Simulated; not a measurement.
# ZrTiN2: band edges up the ladder, part 2 of 3

Aim: the gap, band edges and levels at named points of ZrTiN2.

DFT PBEsol, scalar-relativistic, plane waves, PAW. The steps go on from the part before.

### 3 Coarse relaxation

Input file input.yaml:

```yaml
crystal:
  lattice:
    - [-4.419, -4.419, 0.0]
    - [0.0, -4.419, 4.419]
    - [-4.419, 0.0, 4.419]
  atoms:
    - { symbol: Zr, position: [0.5, 0.0, 0.0] }
    - { symbol: Zr, position: [0.0, 0.0, 0.0] }
    - { symbol: Zr, position: [0.5, 0.5, 0.0] }
    - { symbol: Ti, position: [0.0, 0.5, 0.0] }
    - { symbol: Ti, position: [0.5, 0.0, 0.5] }
    - { symbol: Zr, position: [0.0, 0.0, 0.5] }
    - { symbol: Ti, position: [0.5, 0.5, 0.5] }
    - { symbol: Ti, position: [0.0, 0.5, 0.5] }
    - { symbol: "N", position: [0.75, 0.25, 0.25] }
    - { symbol: "N", position: [0.25, 0.25, 0.25] }
    - { symbol: "N", position: [0.75, 0.75, 0.25] }
    - { symbol: "N", position: [0.25, 0.75, 0.25] }
    - { symbol: "N", position: [0.75, 0.25, 0.75] }
    - { symbol: "N", position: [0.25, 0.25, 0.75] }
    - { symbol: "N", position: [0.75, 0.75, 0.75] }
    - { symbol: "N", position: [0.25, 0.75, 0.75] }
basis:
  ecutwfc: 420
kpoints:
  mp_grid: { grid: [4, 4, 4] }
hamiltonian:
  xc: pbesol
scf:
  occupations: { method: gaussian, width: 0.1 }
output:
  forces: true
  stress: true
  eigenvalues: true
relax:
  adjacent_minimum: "off"
  f_tol: 0.05
  max_steps: 80
  cell: { stress_tol: 0.5 }
```

Command:

```console
$ dft run input.yaml --threads 4 --pin off --max-ram 10240MiB --backend cpu --events-out ev --progress --plain --runs-dir out
```

The log of the run:

```text
Warning: RAYON_NUM_THREADS=4 ignored (pool sized by the plan → 4); use --threads N
Engine: dft, aarch64-unknown-linux-gnu
Pseudopotentials: kind: paw
Pseudopotential: Zr, paw, valence charge 12, recommended cutoff 420 eV (normal), Zr.paw
Pseudopotential: Ti, paw, valence charge 12, recommended cutoff 420 eV (normal), Ti.paw
Pseudopotential: N, paw, valence charge 5, recommended cutoff 420 eV (normal), N.paw
Functional definition: PBEsol
  exchange = pbesol_x
  correlation = pbesol_c
Crystal: 16 atoms, lattice volume = 172.585 Å³
Basis set: ecut = 420 eV, 3383 PW (Γ), exchange–correlation on 90×90×90 points (8 copies of the dense FFT grid, shifted against one another)
Bands: 84, of which v1, the nominal top of the filled ones, is band 68 counted from 1 (67 counted from 0)
Symmetry: 8 space group operations
Space group: Imma (ITA 74), of the structure as read, at distance tolerance 5.6e-5 Å
k-points: 18 of 64
Non-local potential: Zr, projectors of the file, l = 0: 3, l = 1: 2, l = 2: 2, l = 3: 2
Non-local potential: Ti, projectors of the file, l = 0: 3, l = 1: 2, l = 2: 3, l = 3: 1
Non-local potential: N, projectors of the file, l = 0: 2, l = 1: 2, l = 2: 1
PAW form: soft (Blöchl's): semilocal exchange-correlation on the pseudo side does not see the compensation charge
PAW frozen core: Zr, regenerated for the run's functional, and the local potential with it (the file was generated under x = pbe(κ = 0.804, μ = 0.2195149727645171), c = pbe(β = 0.06672455060314922))
PAW frozen core: Ti, regenerated for the run's functional, and the local potential with it (the file was generated under x = pbe(κ = 0.804, μ = 0.2195149727645171), c = pbe(β = 0.06672455060314922))
PAW frozen core: N, regenerated for the run's functional, and the local potential with it (the file was generated under x = pbe(κ = 0.804, μ = 0.2195149727645171), c = pbe(β = 0.06672455060314922))
PAW one-centre angular grid: Zr, 590 points (default); XC on 64 Gauss nodes
PAW one-centre angular grid: Ti, 590 points (default); XC on 64 Gauss nodes
PAW one-centre angular grid: N, 110 points (default); XC on 64 Gauss nodes
Initial density: superposition of atomic densities (neutral atoms: chi_scale 0, normalization atom), corrected by the library's trained network
Initial wavefunctions: pseudopotential atomic-orbital guess
Functional: x = pbesol(κ = 0.804, μ = 0.12345679012345678), c = pbesol(β = 0.046)
SCF iter   1: F=—  HF=-29467.445492 eV  |F-HF|=—  |Δ(HF+E_count)|=         —  Δρ=1.37e-2  dr2=3.40e-1  ethr=1.77e-3  ⟨swp⟩=4.4  Hψ=5563  notcnv=0
preconditioner: auto → Kerker (q_TF=auto, 2.622 Å⁻¹)  [metal: Δε(μ)=0.015 eV  Ē_g=8.335 eV  σ=0.100 eV  W_gap=0.08  n_scr=58 (ndim 8)  ℏωp=24.0 eV  f_vac=0.000  D(μ)=14.64/eV (n_scr^D=168)]
SCF iter   2: F=—  HF=-29467.371778 eV  |F-HF|=—  |Δ(HF+E_count)|=   7.37e-2  Δρ=4.45e-3  dr2=3.95e-2  ethr=2.50e-4  ⟨swp⟩=2.0  Hψ=2330  notcnv=0  defer=88
SCF iter   3: F=—  HF=-29467.363661 eV  |F-HF|=—  |Δ(HF+E_count)|=   8.12e-3  Δρ=9.61e-4  dr2=1.21e-3  ethr=2.91e-5  ⟨swp⟩=2.0  Hψ=1984  notcnv=0  defer=88
SCF iter   4: F=—  HF=-29467.363574 eV  |F-HF|=—  |Δ(HF+E_count)|=   8.67e-5  Δρ=1.38e-4  dr2=2.36e-5  ethr=8.93e-7  ⟨swp⟩=2.0  Hψ=1886  notcnv=0  defer=88
SCF iter   5: F=—  HF=-29467.363745 eV  |F-HF|=—  |Δ(HF+E_count)|=   1.71e-4  Δρ=3.72e-5  dr2=2.21e-6  ethr=1.73e-8  ⟨swp⟩=2.1  Hψ=2485  notcnv=0  defer=90
SCF iter   6: F=—  HF=-29467.363745 eV  |F-HF|=—  |Δ(HF+E_count)|=   1.27e-7  Δρ=8.86e-6  dr2=1.73e-7  ethr=1.63e-9  ⟨swp⟩=2.2  Hψ=2040  notcnv=0  defer=98
SCF iter   7: F=-29467.363745 eV  HF=-29467.363745 eV  |F-HF|=6.04e-9  |Δ(HF+E_count)|=   2.09e-8  Δρ=2.03e-6  dr2=1.04e-8  ethr=7.35e-11  ⟨swp⟩=9.2  Hψ=5343  notcnv=0
SCF 1 converged in 7 iterations: F = -29467.363745 eV  dr2 = 1.04e-8
relax step   1: F+E_penalty+E_count = -29467.36374524 eV  Δ(F+E_penalty+E_count) = +0.000e0 eV  max|allowed force component| = 7.162e-1 eV/Å  Δτ_max = 0.0000 Å  P = -2.443 GPa  Ω = 172.585 Å³  (7 SCF iters, dr2 threshold 1.00e-7 eV, accepted)
Crystal: 16 atoms, lattice volume = 170.690 Å³
Basis set: ecut = 420 eV, 3343 PW (Γ), exchange–correlation on 90×90×90 points (8 copies of the dense FFT grid, shifted against one another)
Initial density: handed on by an earlier stage of this run
Initial wavefunctions: those handed on with the density
iter 1 solved again at ethr=1.31e-4 eV; its pass at ethr=3.10e-3 eV (dr2=1.79e-1 eV) is discarded
SCF iter   1: F=—  HF=-29467.598225 eV  |F-HF|=—  |Δ(HF+E_count)|=         —  Δρ=8.07e-3  dr2=1.80e-1  ethr=1.31e-4  ⟨swp⟩=1.2  Hψ=7011  notcnv=0
preconditioner: auto → Kerker (q_TF=auto, 2.627 Å⁻¹)  [metal: Δε(μ)=0.018 eV  Ē_g=8.483 eV  σ=0.100 eV  W_gap=0.10  n_scr=58 (ndim 8)  ℏωp=24.1 eV  f_vac=0.000  D(μ)=14.39/eV (n_scr^D=168)]
SCF iter   2: F=—  HF=-29467.584800 eV  |F-HF|=—  |Δ(HF+E_count)|=   1.34e-2  Δρ=3.94e-3  dr2=4.84e-2  ethr=1.31e-4  ⟨swp⟩=1.4  Hψ=1528  notcnv=0
SCF iter   3: F=—  HF=-29467.580247 eV  |F-HF|=—  |Δ(HF+E_count)|=   4.55e-3  Δρ=5.64e-4  dr2=6.38e-4  ethr=3.56e-5  ⟨swp⟩=1.9  Hψ=1621  notcnv=0
SCF iter   4: F=—  HF=-29467.580399 eV  |F-HF|=—  |Δ(HF+E_count)|=   1.52e-4  Δρ=1.82e-4  dr2=5.33e-5  ethr=4.69e-7  ⟨swp⟩=2.0  Hψ=2006  notcnv=0
SCF iter   5: F=—  HF=-29467.580392 eV  |F-HF|=—  |Δ(HF+E_count)|=   6.94e-6  Δρ=3.80e-5  dr2=4.44e-6  ethr=3.92e-8  ⟨swp⟩=2.0  Hψ=1994  notcnv=0
SCF iter   6: F=-29467.580391 eV  HF=-29467.580391 eV  |F-HF|=3.70e-7  |Δ(HF+E_count)|=   1.02e-6  Δρ=1.32e-5  dr2=5.13e-7  ethr=1.18e-9  ⟨swp⟩=8.3  Hψ=6284  notcnv=0
SCF 2 converged in 6 iterations: F = -29467.580391 eV  dr2 = 5.13e-7
relax step   2: F+E_penalty+E_count = -29467.58039110 eV  Δ(F+E_penalty+E_count) = -2.166e-1 eV  max|allowed force component| = 2.718e-1 eV/Å  Δτ_max = 0.0487 Å  P = -0.522 GPa  Ω = 170.690 Å³  energy of the carried Pulay correction = +5.339e-3 eV  (6 SCF iters, dr2 threshold 1.60e-6 eV, accepted)
Crystal: 16 atoms, lattice volume = 170.587 Å³
Basis set: ecut = 420 eV, 3379 PW (Γ), exchange–correlation on 90×90×90 points (8 copies of the dense FFT grid, shifted against one another)
iter 1 solved again at ethr=4.07e-5 eV; its pass at ethr=3.10e-3 eV (dr2=5.54e-2 eV) is discarded
SCF iter   1: F=—  HF=-29467.619040 eV  |F-HF|=—  |Δ(HF+E_count)|=         —  Δρ=4.41e-3  dr2=5.63e-2  ethr=4.07e-5  ⟨swp⟩=1.6  Hψ=5966  notcnv=0
preconditioner: auto → Kerker (q_TF=auto, 2.627 Å⁻¹)  [metal: Δε(μ)=0.011 eV  Ē_g=8.457 eV  σ=0.100 eV  W_gap=0.06  n_scr=58 (ndim 8)  ℏωp=24.1 eV  f_vac=0.000  D(μ)=14.47/eV (n_scr^D=168)]
SCF iter   2: F=—  HF=-29467.615103 eV  |F-HF|=—  |Δ(HF+E_count)|=   3.94e-3  Δρ=2.26e-3  dr2=1.62e-2  ethr=4.07e-5  ⟨swp⟩=1.0  Hψ=1512  notcnv=0
SCF iter   3: F=—  HF=-29467.613523 eV  |F-HF|=—  |Δ(HF+E_count)|=   1.58e-3  Δρ=2.63e-4  dr2=1.43e-4  ethr=1.19e-5  ⟨swp⟩=1.7  Hψ=1595  notcnv=0
SCF iter   4: F=—  HF=-29467.613689 eV  |F-HF|=—  |Δ(HF+E_count)|=   1.66e-4  Δρ=6.46e-5  dr2=9.18e-6  ethr=1.05e-7  ⟨swp⟩=2.0  Hψ=2009  notcnv=0
iter 5 did not close the SCF: its close was put off for the readings that it lacked (scf_convergence_deferred on its scf_iter line)
SCF iter   5: F=-29467.613687 eV  HF=-29467.613687 eV  |F-HF|=5.99e-7  |Δ(HF+E_count)|=   1.83e-6  Δρ=1.85e-5  dr2=9.45e-7  ethr=6.75e-9  ⟨swp⟩=2.0  Hψ=2129  notcnv=0
SCF iter   6: F=-29467.613687 eV  HF=-29467.613687 eV  |F-HF|=6.17e-8  |Δ(HF+E_count)|=   2.09e-7  Δρ=5.78e-6  dr2=8.79e-8  ethr=6.95e-10  ⟨swp⟩=5.4  Hψ=5989  notcnv=0
SCF 3 converged in 6 iterations: F = -29467.613687 eV  dr2 = 8.79e-8
relax step   3: F+E_penalty+E_count = -29467.61368713 eV  Δ(F+E_penalty+E_count) = -3.330e-2 eV  max|allowed force component| = 2.476e-2 eV/Å  Δτ_max = 0.0261 Å  P = -0.761 GPa  Ω = 170.587 Å³  energy of the carried Pulay correction = +5.631e-3 eV  (6 SCF iters, dr2 threshold 1.60e-6 eV, accepted)
[... 13 lines left out ...]
relax step   4: F+E_penalty+E_count = -29467.61674835 eV  Δ(F+E_penalty+E_count) = -3.061e-3 eV  max|allowed force component| = 2.222e-3 eV/Å  Δτ_max = 0.0034 Å  P = +0.640 GPa  Ω = 169.717 Å³  energy of the carried Pulay correction = +8.106e-3 eV  (6 SCF iters, dr2 threshold 1.60e-6 eV, accepted)
[... 12 lines left out ...]
relax step   5: F+E_penalty+E_count = -29467.61642703 eV  Δ(F+E_penalty+E_count) = +3.213e-4 eV  max|allowed force component| = 3.658e-4 eV/Å  Δτ_max = 0.0003 Å  P = +0.003 GPa  Ω = 170.102 Å³  energy of the carried Pulay correction = +7.009e-3 eV  (6 SCF iters, dr2 threshold 1.10e-6 eV, accepted)
Initial wavefunctions: pseudopotential atomic-orbital guess (no wavefunctions were taken with the density)
iter 1 solved again at ethr=4.29e-8 eV; its pass at ethr=3.10e-3 eV (dr2=5.84e-5 eV) is discarded
SCF iter   1: F=—  HF=-29467.609863 eV  |F-HF|=—  |Δ(HF+E_count)|=         —  Δρ=7.49e-5  dr2=1.67e-6  ethr=4.29e-8  ⟨swp⟩=3.5  Hψ=9978  notcnv=0
preconditioner: auto → Kerker (q_TF=auto, 2.628 Å⁻¹)  [metal: Δε(μ)=0.014 eV  Ē_g=8.456 eV  σ=0.100 eV  W_gap=0.08  n_scr=58 (ndim 8)  ℏωp=24.2 eV  f_vac=0.000  D(μ)=14.50/eV (n_scr^D=168)]
SCF iter   2: F=—  HF=-29467.610037 eV  |F-HF|=—  |Δ(HF+E_count)|=   1.74e-4  Δρ=3.76e-5  dr2=2.92e-7  ethr=1.23e-9  ⟨swp⟩=2.0  Hψ=2493  notcnv=0
iter 3 did not close the SCF: its close was put off for the readings that it lacked (scf_convergence_deferred on its scf_iter line)
SCF iter   3: F=-29467.610037 eV  HF=-29467.610037 eV  |F-HF|=1.21e-8  |Δ(HF+E_count)|=   5.06e-7  Δρ=6.64e-6  dr2=1.40e-8  ethr=2.15e-10  ⟨swp⟩=2.0  Hψ=2137  notcnv=0
iter 4 did not close the SCF: its close was put off for the readings that it lacked (scf_convergence_deferred on its scf_iter line)
SCF iter   4: F=-29467.610038 eV  HF=-29467.610038 eV  |F-HF|=4.00e-11  |Δ(HF+E_count)|=   1.52e-8  Δρ=2.38e-7  dr2=7.14e-11  ethr=1.03e-11  ⟨swp⟩=2.0  Hψ=1986  notcnv=0
iter 5 did not close the SCF: its close was put off for the readings that it lacked (scf_convergence_deferred on its scf_iter line)
SCF iter   5: F=-29467.610038 eV  HF=-29467.610038 eV  |F-HF|=0.00e0  |Δ(HF+E_count)|=  3.64e-12  Δρ=7.23e-8  dr2=1.12e-11  ethr=1.00e-12  ⟨swp⟩=1.0  Hψ=1512  notcnv=0
iter 6 did not close the SCF: its close was put off for the readings that it lacked (scf_convergence_deferred on its scf_iter line)
SCF iter   6: F=-29467.610038 eV  HF=-29467.610038 eV  |F-HF|=3.64e-12  |Δ(HF+E_count)|=  3.64e-12  Δρ=1.88e-8  dr2=1.01e-12  ethr=1.00e-12  ⟨swp⟩=1.0  Hψ=1512  notcnv=0
SCF iter   7: F=-29467.610038 eV  HF=-29467.610038 eV  |F-HF|=7.28e-12  |Δ(HF+E_count)|=  3.64e-12  Δρ=6.75e-9  dr2=9.04e-14  ethr=1.00e-12  ⟨swp⟩=1.9  Hψ=3384  notcnv=0
SCF 6 converged in 7 iterations: F = -29467.610038 eV  dr2 = 9.04e-14
relax step   6: F+E_penalty+E_count = -29467.61003750 eV  Δ(F+E_penalty+E_count) = +6.390e-3 eV  max|allowed force component| = 2.125e-4 eV/Å  Δτ_max = 0.0000 Å  P = -0.062 GPa  Ω = 170.102 Å³  stress off target by 7.63e-2 GPa  SCF on the basis re-selected at this cell (its energy is not comparable with the rows above)  (7 SCF iters)
basis re-selected at this cell: Δ(F+E_penalty+E_count) = +6.390e-3 eV, ΔP = -0.065 GPa vs the last step (what re-selecting the basis moved, of the pressure what is left beyond the Pulay correction that the steps carried, after the strain that the cell walked since its last selection, with what the two solves' SCF thresholds leave and, on support functions, any second-order correction that the steps lacked; it is no measure of the basis error at this ecutwfc). This SCF's stress stands 7.63e-2 GPa from its target on what of the cell is left free (relax.cell.stress_tol is 5.00e-1 GPa) and its largest allowed force component is 2.12e-4 eV/Å (relax.f_tol is 5.00e-2 eV/Å): within both
SCF converged after 7 iterations
Free energy (F): -29467.610038 eV
Harris-Foulkes:  -29467.610038 eV  (|F-HF|=7.28e-12)
Internal energy: -29467.537517 eV  (E = F + TS)
E sigma→0 (E₀):  -29467.573777 eV
Entropy (-TS):   -0.072520 eV (-4.533 meV/atom)
Fermi energy:    17.489325 eV
--- Per-component energies (eV) ---
  E_band       = -437.548998
  E_kinetic    = 3499.986890
  E_local      = -5657.908833  (includes V_loc(G=0)·N_el)
  E_nonlocal   = 711.310622
  E_hartree    = 2022.506214
  E_xc         = -1526.231731
  E_vxc        = -1884.211846  (∫ρ·V_xc dr)
  E_paw        = -16663.634473  (= ΣΔE_a)
  E_vpaw       = -1151.739579  (= ΣTr[D̂ρ^β])
  E_aug_tail   = 0.001321  (compensation charges beyond the density's cutoff)
  E_ewald      = -11855.012737
  E_core_change = 1.445210  (= ΣΔE_core)
  E_smearing   = -0.072520  (= −TS)
  E_closure    = 0.000000  (closes the sum)
  Σ components = -29467.610038   (vs F -29467.610038, Δ=0.00e0)
--- Forces (eV/Å), atoms counted from 1 ---
  atom   1  Zr     0.00000000    -0.00000000     0.00000000
  atom   2  Zr     0.00000000     0.00000000     0.00000000
  atom   3  Zr    -0.00000000    -0.00000000     0.00000000
  atom   4  Ti     0.00000000     0.00000000     0.00000000
  atom   5  Ti    -0.00000000     0.00000000     0.00000000
  atom   6  Zr     0.00000000     0.00000000     0.00000000
  atom   7  Ti     0.00000000    -0.00000000     0.00000000
  atom   8  Ti     0.00000000    -0.00000000     0.00000000
  atom   9  N      0.00000000     0.00000000    -0.00015428
  atom  10  N      0.00000000     0.00000000    -0.00015428
  atom  11  N     -0.00021248     0.00021248     0.00000000
  atom  12  N      0.00007429    -0.00007429     0.00000000
  atom  13  N     -0.00007429     0.00007429     0.00000000
  atom  14  N      0.00021248    -0.00021248     0.00000000
  atom  15  N      0.00000000     0.00000000     0.00015428
  atom  16  N     -0.00000000     0.00000000     0.00015428
  max |Σ_I F_I| component: 0.00e0 eV/Å
--- Stress (GPa, compression-positive) ---
       -0.067895       0.008414      -0.000000
        0.008414      -0.067895       0.000000
        0.000000       0.000000      -0.050247
  P = ⅓ Tr σ = -0.0620 GPa (-0.620 kbar)
--- Band table (eV; the first three rows and the last of 18) ---
  k-point 0: bands = ["-40.0342", "-40.0191", "-39.9881", "-39.9809", "-31.6643", "-31.5646", "-31.3866", "-31.3667", "-16.6416", "-16.5834", "-16.5376", "-16.4952", "-16.4847", "-16.4297", "-16.4198", "-16.3509", "-16.3174", "-16.3012", "-16.2927", "-16.2805", "-10.6287", "-10.3527", "-10.1884", "-10.1050", "-9.9830", "-9.7290", "-9.6958", "-9.5956", "-9.4315", "-9.3970", "-9.3443", "-9.3244", "0.9150", "1.6297", "1.8200", "2.0501", "3.2874", "3.4326", "3.4351", "3.4784", "9.3459", "9.5759", "9.5986", "9.8994", "11.5799", "11.5827", "11.8941", "11.8981", "11.9279", "11.9534", "12.2508", "12.2811", "12.3978", "12.4091", "12.4380", "14.1149", "14.1409", "14.1575", "14.1922", "14.1932", "14.3389", "14.4881", "14.6576", "14.6897", "15.1894", "15.1987", "15.2282", "16.9927", "16.9958", "17.0169", "18.3844", "18.4330", "18.9805", "19.0720", "19.1100", "19.3000", "19.3368", "19.4804", "19.5937", "19.6026", "19.8467", "19.8728", "20.1283", "20.1316"]
  k-point 1: bands = ["-40.0314", "-40.0192", "-39.9907", "-39.9809", "-31.6594", "-31.5647", "-31.3874", "-31.3718", "-16.6244", "-16.5553", "-16.5228", "-16.4875", "-16.4723", "-16.4271", "-16.4194", "-16.3599", "-16.3381", "-16.3288", "-16.2972", "-16.2830", "-10.5834", "-10.2808", "-10.1478", "-10.1096", "-9.9519", "-9.7397", "-9.7160", "-9.6230", "-9.4942", "-9.4930", "-9.4072", "-9.3371", "1.2457", "1.8598", "2.0344", "2.1986", "2.9727", "3.1483", "3.1723", "3.1762", "9.8006", "10.0248", "10.1646", "10.4624", "11.7482", "11.8618", "11.8632", "11.9996", "12.0359", "12.1925", "12.2159", "12.2668", "12.4034", "12.4092", "12.4628", "13.0956", "13.1325", "13.2898", "13.7735", "13.9565", "13.9781", "14.0363", "14.3166", "14.3253", "15.4913", "15.5270", "15.5695", "17.3777", "17.3779", "17.4717", "18.5277", "18.6031", "18.7114", "19.0992", "19.1477", "19.2386", "19.3133", "19.3380", "19.3393", "19.4031", "19.4700", "20.1091", "20.4855", "20.5540"]
  k-point 2: bands = ["-40.0282", "-40.0195", "-39.9936", "-39.9809", "-31.6543", "-31.5649", "-31.3886", "-31.3766", "-16.6126", "-16.5106", "-16.5047", "-16.4516", "-16.4441", "-16.4418", "-16.4257", "-16.3976", "-16.3909", "-16.3348", "-16.2984", "-16.2843", "-10.5545", "-10.1602", "-10.1183", "-10.0585", "-9.8357", "-9.7819", "-9.7446", "-9.7413", "-9.7036", "-9.5419", "-9.4098", "-9.3410", "2.0672", "2.0737", "2.2889", "2.4648", "2.5133", "2.6478", "2.6611", "2.8728", "10.8151", "10.9554", "11.0006", "11.2586", "11.2860", "11.5250", "11.9307", "11.9554", "12.0639", "12.1262", "12.2052", "12.4663", "12.6046", "12.8055", "12.8236", "12.9039", "12.9070", "12.9680", "12.9697", "13.0317", "13.1216", "13.1491", "13.1822", "13.1915", "16.9257", "17.0146", "17.0764", "17.0849", "17.1650", "17.2081", "18.0172", "18.0263", "18.1206", "18.2431", "18.4680", "18.4764", "19.2381", "19.3792", "19.4308", "20.3276", "20.3435", "20.3932", "20.4310", "20.4559"]
  k-point 17: bands = ["-40.0230", "-40.0230", "-39.9881", "-39.9881", "-31.6111", "-31.6111", "-31.3815", "-31.3815", "-16.5352", "-16.5352", "-16.4899", "-16.4899", "-16.4224", "-16.4224", "-16.4140", "-16.4140", "-16.3607", "-16.3607", "-16.3226", "-16.3226", "-10.2481", "-10.2481", "-10.1121", "-10.1121", "-9.9057", "-9.9057", "-9.7240", "-9.7240", "-9.5908", "-9.5908", "-9.4483", "-9.4483", "2.1347", "2.1347", "2.3532", "2.3532", "2.5279", "2.5279", "2.9061", "2.9061", "10.9280", "10.9280", "11.1650", "11.1650", "11.2171", "11.2171", "11.4491", "11.4491", "12.1416", "12.1416", "12.3489", "12.3489", "12.5984", "12.5984", "12.6727", "12.6727", "12.9356", "12.9356", "13.1054", "13.1054", "13.3913", "13.3913", "13.5463", "13.5463", "16.8638", "16.8638", "16.9255", "16.9255", "18.2696", "18.2696", "18.5409", "18.5409", "18.6794", "18.6794", "18.9336", "18.9336", "19.3705", "19.3705", "19.4542", "19.4542", "19.4898", "19.4898", "19.9326", "19.9326"]
--- Relaxed structure (5 steps of the walk, 5 accepted, 1 SCFs on fresh bases) ---
  F+E_penalty+E_count = -29467.61003750 eV   max|allowed force component| = 2.125e-4 eV/Å   (the final SCF, on the basis selected at the relaxed cell)
  cell:  # Å, volume = 170.1017 Å³
    - [-4.40173124016762, -4.40173124016762, -5.73229353700754e-35]
    - [-0.005627686086375842, -4.396103554081244, 4.400921549683108]
    - [-4.396103554081244, -0.005627686086375842, 4.400921549683108]
  atoms:
    - { symbol: Zr, position: [0.49999999999999994, 3.0668764779517516e-21, 3.0668764779517516e-21] }
    - { symbol: Zr, position: [-2.4688355647511547e-19, -9.3156373017785e-20, 9.929012597368851e-20] }
    - { symbol: Zr, position: [0.4999999999999999, 0.5, -2.7755575615628914e-17] }
    - { symbol: Ti, position: [-2.7755575615628914e-17, 0.49999999999999994, 0.0] }
    - { symbol: Ti, position: [0.4999999999999999, -2.7755575615628914e-17, 0.5] }
    - { symbol: Zr, position: [-2.7755575615628914e-17, 0.0, 0.49999999999999994] }
    - { symbol: Ti, position: [0.4999999999999999, 0.49999999999999994, 0.49999999999999994] }
    - { symbol: Ti, position: [-5.551115123125783e-17, 0.49999999999999994, 0.49999999999999994] }
    - { symbol: N, position: [0.7438491537945273, 0.25615084620547257, 0.25615084620547257] }
    - { symbol: N, position: [0.24384915379452732, 0.25615084620547257, 0.25615084620547257] }
    - { symbol: N, position: [0.7499999999999998, 0.7382060978327891, 0.2617939021672108] }
    - { symbol: N, position: [0.25, 0.7378795356165042, 0.26212046438349573] }
    - { symbol: N, position: [0.75, 0.2621204643834956, 0.7378795356165042] }
    - { symbol: N, position: [0.24999999999999978, 0.2617939021672106, 0.7382060978327893] }
    - { symbol: N, position: [0.7561508462054725, 0.7438491537945272, 0.7438491537945272] }
    - { symbol: N, position: [0.25615084620547257, 0.7438491537945272, 0.7438491537945272] }
```

It took 25 s on 4 threads of Arm Neoverse V2, shared host; peak memory 0.83 GiB.

Step by step:

| step | energy from step 1 (eV/cell) | largest force component (eV/Å) | pressure (GPa) | volume (Å³) |
| --- | --- | --- | --- | --- |
| 1 | 0.0000 | 0.7162 | -2.44 | 172.58 |
| 2 | -0.2166 | 0.2718 | -0.52 | 170.69 |
| 3 | -0.2499 | 0.0248 | -0.76 | 170.59 |
| 4 | -0.2530 | 0.0022 | 0.64 | 169.72 |
| 5 | -0.2527 | 0.0004 | 0.00 | 170.10 |
| 6 | -0.2463 | 0.0002 | -0.06 | 170.10 |

Step 1 is the start. Step 6 repeats the geometry before it on a plane-wave basis chosen anew for that cell, so its energy need not be comparable with the rows above.

Lengths and angles in the start's conventional setting:

|  | before | after | change |
| --- | --- | --- | --- |
| a (Å) | 6.249 | 6.225 | -0.4 % |
| b (Å) | 8.838 | 8.802 | -0.4 % |
| c (Å) | 6.249 | 6.209 | -0.6 % |
| volume (Å³/atom) | 10.79 | 10.63 | -1.4 % |
| shortest distance (Å) | 2.209 | 2.146 | -2.9 % |
| space group (0.01 Å) | Imma | Imma | same |

Forces and stress were held to the start's 8 operations: a distortion of lower symmetry was not tested.

(Part 2 of 3 ends here.)
